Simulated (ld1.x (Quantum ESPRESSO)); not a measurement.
# Nickel: generating and testing a TM potential, part 2 of 2

Aim: build the potential from the settings below, then test how well it stands in for the atom: other configurations, scattering, ghost states and the plane-wave cutoff that it needs.

ld1.x (Quantum ESPRESSO) 7.5; PBEsol, scalar-relativistic. Step numbers count through all parts.

## 3. Transferability test

Ni.test.in reads:

```
 &input
   title='Ni', zed=28., rel=1, dft='PBESOL', iswitch=2,
   config='[Ar] 3d8 4s1.5 4p0'
 /
 &test
   file_pseudo='Ni.UPF', nconf=8,
   configts(1)='3d8 4s1.5 4p0',
   configts(2)='3d8 4s2 4p0',
   configts(3)='3d8 4s1 4p0',
   configts(4)='3d8 4s0 4p0',
   configts(5)='3d6 4s0 4p0',
   configts(6)='3d8 4s1 4p1',
   configts(7)='3d7 4s2 4p0',
   configts(8)='3d8.5 4s1.5 4p0'
 /
```

On the command line:

```
$ ld1.x < Ni.test.in > Ni.test.out
```

Ni.test.out, the pseudopotential blocks, each with the warnings that came before it:

```text
     ---------------------- Testing the pseudopotential ----------------------

     Ni
     scalar relativistic calculation

     atomic number is 28.00   valence charge is 10.00
     dft =PBESOL   lsd =0 sic =0 latt =0  beta=0.20 tr2=1.0E-14
     mesh =1195 r(mesh) =  98.77016 xmin = -7.00 dx = 0.01250

     n l     nl             e AE (Ry)        e PS (Ry)    De AE-PS (Ry)
     3 2     3D   1( 8.00)       -0.97270       -0.97271        0.00000
     1 0     4S   1( 1.50)       -0.68330       -0.68330        0.00000
     2 1     4P   1( 0.00)       -0.30815       -0.30815        0.00000

     eps = 3.6E-15  iter =  6

     Etot =   -3038.199279 Ry,   -1519.099640 Ha,  -41336.807037 eV
     Etotps =   -77.797011 Ry,     -38.898505 Ha,   -1058.482252 eV

     Ekin =     109.008857 Ry,      54.504429 Ha,    1483.141062 eV
     Encl =    -200.501182 Ry,    -100.250591 Ha,   -2727.957549 eV
     Ehrt =      68.553070 Ry,      34.276535 Ha,     932.712030 eV
     Ecxc =     -17.514037 Ry,      -8.757018 Ha,    -238.290611 eV
     (Ecc =      -3.038537 Ry,      -1.519268 Ha,     -41.341398 eV)
     Epseu=     -37.343719 Ry,     -18.671860 Ha,    -508.087184 eV

     ---------------------- End of pseudopotential test ----------------------

     ---------------------- Testing the pseudopotential ----------------------

     Ni
     scalar relativistic calculation

     atomic number is 28.00   valence charge is 10.00
     dft =PBESOL   lsd =0 sic =0 latt =0  beta=0.20 tr2=1.0E-14
     mesh =1195 r(mesh) =  98.77016 xmin = -7.00 dx = 0.01250

     n l     nl             e AE (Ry)        e PS (Ry)    De AE-PS (Ry)
     3 2     3D   1( 8.00)       -0.65417       -0.65560        0.00142
     1 0     4S   1( 2.00)       -0.41616       -0.41592       -0.00024
     2 1     4P   1( 0.00)       -0.08762       -0.08760       -0.00003

     eps = 9.8E-15  iter = 16

     Etot =   -3038.473244 Ry,   -1519.236622 Ha,  -41340.534517 eV
     Etotps =   -78.070932 Ry,     -39.035466 Ha,   -1062.209148 eV
     dEtot_ae =      -0.273965 Ry
     dEtot_ps =      -0.273922 Ry,   Delta E=      -0.000043 Ry

     Ekin =     108.635237 Ry,      54.317619 Ha,    1478.057699 eV
     Encl =    -203.573001 Ry,    -101.786501 Ha,   -2769.751786 eV
     Ehrt =      71.619328 Ry,      35.809664 Ha,     974.430597 eV
     Ecxc =     -17.702345 Ry,      -8.851172 Ha,    -240.852673 eV
     (Ecc =      -3.038537 Ry,      -1.519268 Ha,     -41.341398 eV)
     Epseu=     -37.050151 Ry,     -18.525076 Ha,    -504.092985 eV

     ---------------------- End of pseudopotential test ----------------------

     ---------------------- Testing the pseudopotential ----------------------

     Ni
     scalar relativistic calculation

     atomic number is 28.00   valence charge is 10.00
     dft =PBESOL   lsd =0 sic =0 latt =0  beta=0.20 tr2=1.0E-14
     mesh =1195 r(mesh) =  98.77016 xmin = -7.00 dx = 0.01250

     n l     nl             e AE (Ry)        e PS (Ry)    De AE-PS (Ry)
     3 2     3D   1( 8.00)       -1.31961       -1.31803       -0.00158
     1 0     4S   1( 1.00)       -0.96845       -0.96904        0.00059
     2 1     4P   1( 0.00)       -0.55314       -0.55367        0.00054

     eps = 4.1E-17  iter =  9

     Etot =   -3037.787020 Ry,   -1518.893510 Ha,  -41331.197968 eV
     Etotps =   -77.384580 Ry,     -38.692290 Ha,   -1052.870846 eV
     dEtot_ae =       0.412259 Ry
     dEtot_ps =       0.412431 Ry,   Delta E=      -0.000172 Ry

     Ekin =     109.466655 Ry,      54.733327 Ha,    1489.369713 eV
     Encl =    -197.162866 Ry,     -98.581433 Ha,   -2682.537448 eV
     Ehrt =      65.369035 Ry,      32.684518 Ha,     889.391031 eV
     Ecxc =     -17.316739 Ry,      -8.658370 Ha,    -235.606242 eV
     (Ecc =      -3.038537 Ry,      -1.519268 Ha,     -41.341398 eV)
     Epseu=     -37.740665 Ry,     -18.870332 Ha,    -513.487899 eV

     ---------------------- End of pseudopotential test ----------------------

     ---------------------- Testing the pseudopotential ----------------------

     Ni
     scalar relativistic calculation

     atomic number is 28.00   valence charge is 10.00
     dft =PBESOL   lsd =0 sic =0 latt =0  beta=0.20 tr2=1.0E-14
     mesh =1195 r(mesh) =  98.77016 xmin = -7.00 dx = 0.01250

     n l     nl             e AE (Ry)        e PS (Ry)    De AE-PS (Ry)
     3 2     3D   1( 8.00)       -2.08291       -2.07840       -0.00451
     1 0     4S   1( 0.00)       -1.57641       -1.58000        0.00359
     2 1     4P   1( 0.00)       -1.08772       -1.09309        0.00536  !

     eps = 7.0E-15  iter = 12

     Etot =   -3036.518386 Ry,   -1518.259193 Ha,  -41313.937317 eV
     Etotps =   -76.113986 Ry,     -38.056993 Ha,   -1035.583540 eV
     dEtot_ae =       1.680893 Ry
     dEtot_ps =       1.683024 Ry,   Delta E=      -0.002131 Ry

     Ekin =     110.636354 Ry,      55.318177 Ha,    1505.284284 eV
     Encl =    -189.818982 Ry,     -94.909491 Ha,   -2582.618822 eV
     Ehrt =      58.864057 Ry,      29.432028 Ha,     800.886294 eV
     Ecxc =     -16.922173 Ry,      -8.461086 Ha,    -230.237888 eV
     (Ecc =      -3.038537 Ry,      -1.519268 Ha,     -41.341398 eV)
     Epseu=     -38.873242 Ry,     -19.436621 Ha,    -528.897408 eV

     ---------------------- End of pseudopotential test ----------------------

     Warning: n=1, l=0 expected 0 nodes, found 1
     Warning: n=2, l=1 expected 0 nodes, found 1
     ---------------------- Testing the pseudopotential ----------------------

     Ni
     scalar relativistic calculation

     atomic number is 28.00   valence charge is 10.00
     dft =PBESOL   lsd =0 sic =0 latt =0  beta=0.20 tr2=1.0E-14
     mesh =1195 r(mesh) =  98.77016 xmin = -7.00 dx = 0.01250

     n l     nl             e AE (Ry)        e PS (Ry)    De AE-PS (Ry)
     3 2     3D   1( 6.00)       -5.02992       -5.10488        0.07495  !
     1 0     4S   1( 0.00)       -3.40905       -4.04557        0.63652  !
     2 1     4P   1( 0.00)       -2.72761       -3.26762        0.54001  !

     eps = 4.0E-15  iter =  7

     Etot =   -3029.539189 Ry,   -1514.769595 Ha,  -41218.980514 eV
     Etotps =   -69.076070 Ry,     -34.538035 Ha,    -939.827811 eV
     dEtot_ae =       8.660090 Ry
     dEtot_ps =       8.720941 Ry,   Delta E=      -0.060851 Ry

     Ekin =      96.682232 Ry,      48.341116 Ha,    1315.428780 eV
     Encl =    -153.822451 Ry,     -76.911225 Ha,   -2092.861057 eV
     Ehrt =      37.187491 Ry,      18.593746 Ha,     505.961592 eV
     Ecxc =     -14.023845 Ry,      -7.011922 Ha,    -190.804131 eV
     (Ecc =      -3.038537 Ry,      -1.519268 Ha,     -41.341398 eV)
     Epseu=     -35.099498 Ry,     -17.549749 Ha,    -477.552995 eV

     ---------------------- End of pseudopotential test ----------------------

     ---------------------- Testing the pseudopotential ----------------------

     Ni
     scalar relativistic calculation

     atomic number is 28.00   valence charge is 10.00
     dft =PBESOL   lsd =0 sic =0 latt =0  beta=0.20 tr2=1.0E-14
     mesh =1195 r(mesh) =  98.77016 xmin = -7.00 dx = 0.01250

     n l     nl             e AE (Ry)        e PS (Ry)    De AE-PS (Ry)
     3 2     3D   1( 8.00)       -0.79571       -0.79682        0.00111
     1 0     4S   1( 1.00)       -0.50666       -0.50676        0.00010
     2 1     4P   1( 1.00)       -0.15516       -0.15516       -0.00001

     eps = 5.8E-15  iter =  8

     Etot =   -3038.132919 Ry,   -1519.066460 Ha,  -41335.904168 eV
     Etotps =   -77.730613 Ry,     -38.865306 Ha,   -1057.578867 eV
     dEtot_ae =       0.066360 Ry
     dEtot_ps =       0.066398 Ry,   Delta E=      -0.000038 Ry

     Ekin =     109.412087 Ry,      54.706043 Ha,    1488.627277 eV
     Encl =    -202.268218 Ry,    -101.134109 Ha,   -2751.999307 eV
     Ehrt =      70.281622 Ry,      35.140811 Ha,     956.230184 eV
     Ecxc =     -17.583387 Ry,      -8.791693 Ha,    -239.234167 eV
     (Ecc =      -3.038537 Ry,      -1.519268 Ha,     -41.341398 eV)
     Epseu=     -37.572717 Ry,     -18.786358 Ha,    -511.202853 eV

     ---------------------- End of pseudopotential test ----------------------

     ---------------------- Testing the pseudopotential ----------------------

     Ni
     scalar relativistic calculation

     atomic number is 28.00   valence charge is 10.00
     dft =PBESOL   lsd =0 sic =0 latt =0  beta=0.20 tr2=1.0E-14
     mesh =1195 r(mesh) =  98.77016 xmin = -7.00 dx = 0.01250

     n l     nl             e AE (Ry)        e PS (Ry)    De AE-PS (Ry)
     3 2     3D   1( 7.00)       -1.76634       -1.79476        0.02842  !
     1 0     4S   1( 2.00)       -1.10409       -1.10086       -0.00324
     2 1     4P   1( 0.00)       -0.64347       -0.64322       -0.00024

     eps = 1.3E-15  iter = 22

     Etot =   -3037.286252 Ry,   -1518.643126 Ha,  -41324.384667 eV
     Etotps =   -76.870708 Ry,     -38.435354 Ha,   -1045.879257 eV
     dEtot_ae =       0.913027 Ry
     dEtot_ps =       0.926303 Ry,   Delta E=      -0.013276 Ry

     Ekin =     103.505825 Ry,      51.752912 Ha,    1408.268486 eV
     Encl =    -189.982946 Ry,     -94.991473 Ha,   -2584.849657 eV
     Ehrt =      61.465892 Ry,      30.732946 Ha,     836.286071 eV
     Ecxc =     -16.599604 Ry,      -8.299802 Ha,    -225.849120 eV
     (Ecc =      -3.038537 Ry,      -1.519268 Ha,     -41.341398 eV)
     Epseu=     -35.259875 Ry,     -17.629937 Ha,    -479.735037 eV

     ---------------------- End of pseudopotential test ----------------------

     ---------------------- Testing the pseudopotential ----------------------

     Ni
     scalar relativistic calculation

     atomic number is 28.00   valence charge is 10.00
     dft =PBESOL   lsd =0 sic =0 latt =0  beta=0.20 tr2=1.0E-14
     mesh =1195 r(mesh) =  98.77016 xmin = -7.00 dx = 0.01250

     n l     nl             e AE (Ry)        e PS (Ry)    De AE-PS (Ry)
     3 2     3D   1( 8.50)       -0.48586       -0.48063       -0.00523  !
     1 0     4S   1( 1.50)       -0.37127       -0.37270        0.00143
     2 1     4P   1( 0.00)       -0.06830       -0.06933        0.00103

     eps = 6.6E-15  iter = 10

     Etot =   -3038.560536 Ry,   -1519.280268 Ha,  -41341.722182 eV
     Etotps =   -78.156758 Ry,     -39.078379 Ha,   -1063.376861 eV
     dEtot_ae =      -0.361257 Ry
     dEtot_ps =      -0.359747 Ry,   Delta E=      -0.001509 Ry

     Ekin =     110.671857 Ry,      55.335928 Ha,    1505.767317 eV
     Encl =    -206.201767 Ry,    -103.100884 Ha,   -2805.517965 eV
     Ehrt =      73.187776 Ry,      36.593888 Ha,     995.770422 eV
     Ecxc =     -17.963850 Ry,      -8.981925 Ha,    -244.410634 eV
     (Ecc =      -3.038537 Ry,      -1.519268 Ha,     -41.341398 eV)
     Epseu=     -37.850773 Ry,     -18.925386 Ha,    -514.986001 eV

     ---------------------- End of pseudopotential test ----------------------
```

Excitation and ionisation energies from 3d8 4s1.5 4p0, with the error of the potential. A star marks tests that logged a warning.

| valence configuration | charge | ΔE all-electron (eV) | error AE − PS (meV) |
| --- | --- | --- | --- |
| 3d8 4s2 4p0 | 0 | -3.727 | -0.6 |
| 3d8 4s1 4p0 | +1 | 5.609 | -2.3 |
| 3d8 4s0 4p0 | +2 | 22.870 | -29 |
| 3d6 4s0 4p0 * | +4 | 117.827 | -828 |
| 3d8 4s1 4p1 | 0 | 0.903 | -0.5 |
| 3d7 4s2 4p0 | +1 | 12.422 | -181 |
| 3d8.5 4s1.5 4p0 | 0 | -4.915 | -21 |

## 4. Does it scatter like the atom?

Taken from the files of the generation run. The phase is arctan(r·u′/u) with u = r·R, unwrapped, with energies in Ry. A pole is an energy at which the radial function vanishes at the test radius. The pseudo phase is shifted by a multiple of π to meet the all-electron one at the reference energy. Levels narrower than the energy grid can be missing from the poles. The last column is the largest difference on the grid between −1 and +1 Ry.

| channel | radius (bohr) | reference (Ry) | poles AE | poles PS | window around the reference with phases within 0.05 rad (Ry) | largest difference near zero (rad) |
| --- | --- | --- | --- | --- | --- | --- |
| s | 2.85 | -0.68 | 0.36 | 0.36 | below 2.2 | 0.004 |
| p | 2.85 | -0.31 | 1.27 | 0.89, 1.87 | below 0.7 | 0.065 |
| d | 2.85 | -0.97 | -0.92, 2.94 | -0.92, 3.03 | below 4.7 | 0.040 |

Phases (rad) along the scan:

| E (Ry) | p AE | p PS | d AE | d PS |
| --- | --- | --- | --- | --- |
| -3.00 | 1.342 | 1.341 | 1.365 | 1.365 |
| -2.52 | 1.314 | 1.312 | 1.345 | 1.345 |
| -2.04 | 1.272 | 1.271 | 1.317 | 1.317 |
| -1.56 | 1.205 | 1.203 | 1.267 | 1.267 |
| -1.08 | 1.072 | 1.069 | 0.913 | 0.913 |
| -0.60 | 0.691 | 0.689 | -1.853 | -1.853 |
| -0.12 | -0.570 | -0.573 | -1.996 | -1.994 |
| 0.36 | -1.272 | -1.292 | -2.251 | -2.243 |
| 0.84 | -1.478 | -1.543 | -3.040 | -2.999 |
| 1.32 | -1.578 | -4.401 | -4.105 | -4.074 |
| 1.80 | -1.650 | -4.699 | -4.463 | -4.447 |
| 2.28 | -1.718 | -4.776 | -4.606 | -4.595 |
| 2.76 | -1.803 | -4.838 | -4.689 | -4.677 |
| 3.24 | -1.950 | -4.911 | -4.749 | -4.737 |
| 3.72 | -2.333 | -5.025 | -4.806 | -4.788 |
| 4.20 | -3.518 | -5.281 | -4.871 | -4.844 |
| 4.68 | -4.244 | -6.163 | -4.971 | -4.919 |

## 5. Cutoff and ghost test in a Bessel basis

A separate test, outside the generator: the pseudo-atom's Hamiltonian at the reference potential is diagonalised in spherical Bessel functions j_l(qr) that vanish at 20 bohr, with q² up to the cutoff.

All-electron valence levels (Ry): 4s -0.6833, 4p -0.3081, 3d -0.9727. The lowest levels of each channel (Ry) by cutoff; the last column sums, over occupied levels, occupation times the distance from the level at 400 Ry. A positive value at high cutoff is not a bound level.

| cutoff (Ry) | s #1 | s #2 | p #1 | d #1 | f #1 | Σ f·Δε (mRy) |
| --- | --- | --- | --- | --- | --- | --- |
| 8 | -0.6778 | -0.1108 | -0.3073 | -0.0465 | 0.0360 | 7418.1 |
| 21 | -4.1326 | -0.6823 | -0.3081 | -0.0546 | 0.0360 | 7346.1 |
| 45 | -5.7066 | -0.6833 | -0.3081 | -0.1797 | 0.0360 | 6344.2 |
| 90 | -5.8318 | -0.6833 | -0.3081 | -0.9368 | 0.0360 | 287.0 |
| 140 | -5.8327 | -0.6833 | -0.3081 | -0.9724 | 0.0360 | 2.8 |
| 160 | -5.8327 | -0.6833 | -0.3081 | -0.9724 | 0.0360 | 2.6 |
| 230 | -5.8327 | -0.6833 | -0.3081 | -0.9727 | 0.0360 | 0.5 |
| 300 | -5.8327 | -0.6833 | -0.3081 | -0.9727 | 0.0360 | 0.0 |
| 400 | -5.8327 | -0.6833 | -0.3081 | -0.9727 | 0.0360 | 0.0 |

The sum stays within 10 mRy from 140 Ry and within 1 mRy from 230 Ry. The sum leaves out empty levels, which can need more. Ghost test: ghost state, bound below the all-electron valence or empty levels of the same l: s at -79.4 eV.

## 6. What came out

The summary covers parts 1 to 2.

```
                                                quantity                                                   value
               cutoffs for 10 and 1 mRy, occupied levels                                       140 Ry and 230 Ry
                                            bound ghosts                                          s at -79.36 eV
                            largest test error (AE − PS)  -828 meV, for 3d6 4s0 4p0 (this test logged a warning)
largest phase difference near zero energy, channels read                                               0.065 rad
```

A bound ghost (s) makes it unfit for use: electrons can fall into a state that the atom doesn't have. By total energies transferability is poor: the largest error is 828 meV on 117.8 eV, for 3d6 4s0 4p0. That test lies far up in energy; among those under 40 eV, nearer to bonding, the largest error is 181 meV. By its cutoff, 140 Ry for the looser tolerance, it is very hard. The slowest occupied level is 3d: taken alone it needs 140 Ry to come within 1 mRy, against 25 Ry for 4s. Near zero energy the largest phase difference among the channels read is 0.07 rad, in the p channel. The pseudo curves have a pole with no partner nearby in the atom's: p at 1.87 Ry. At positive energy that is a spurious or a displaced resonance. These are tests on the free atom; a crystal test is still owed.

Timing: the run behind this took 1.4 s of wall time on one thread of Arm Neoverse V1. The machine was shared, so the time is rough.
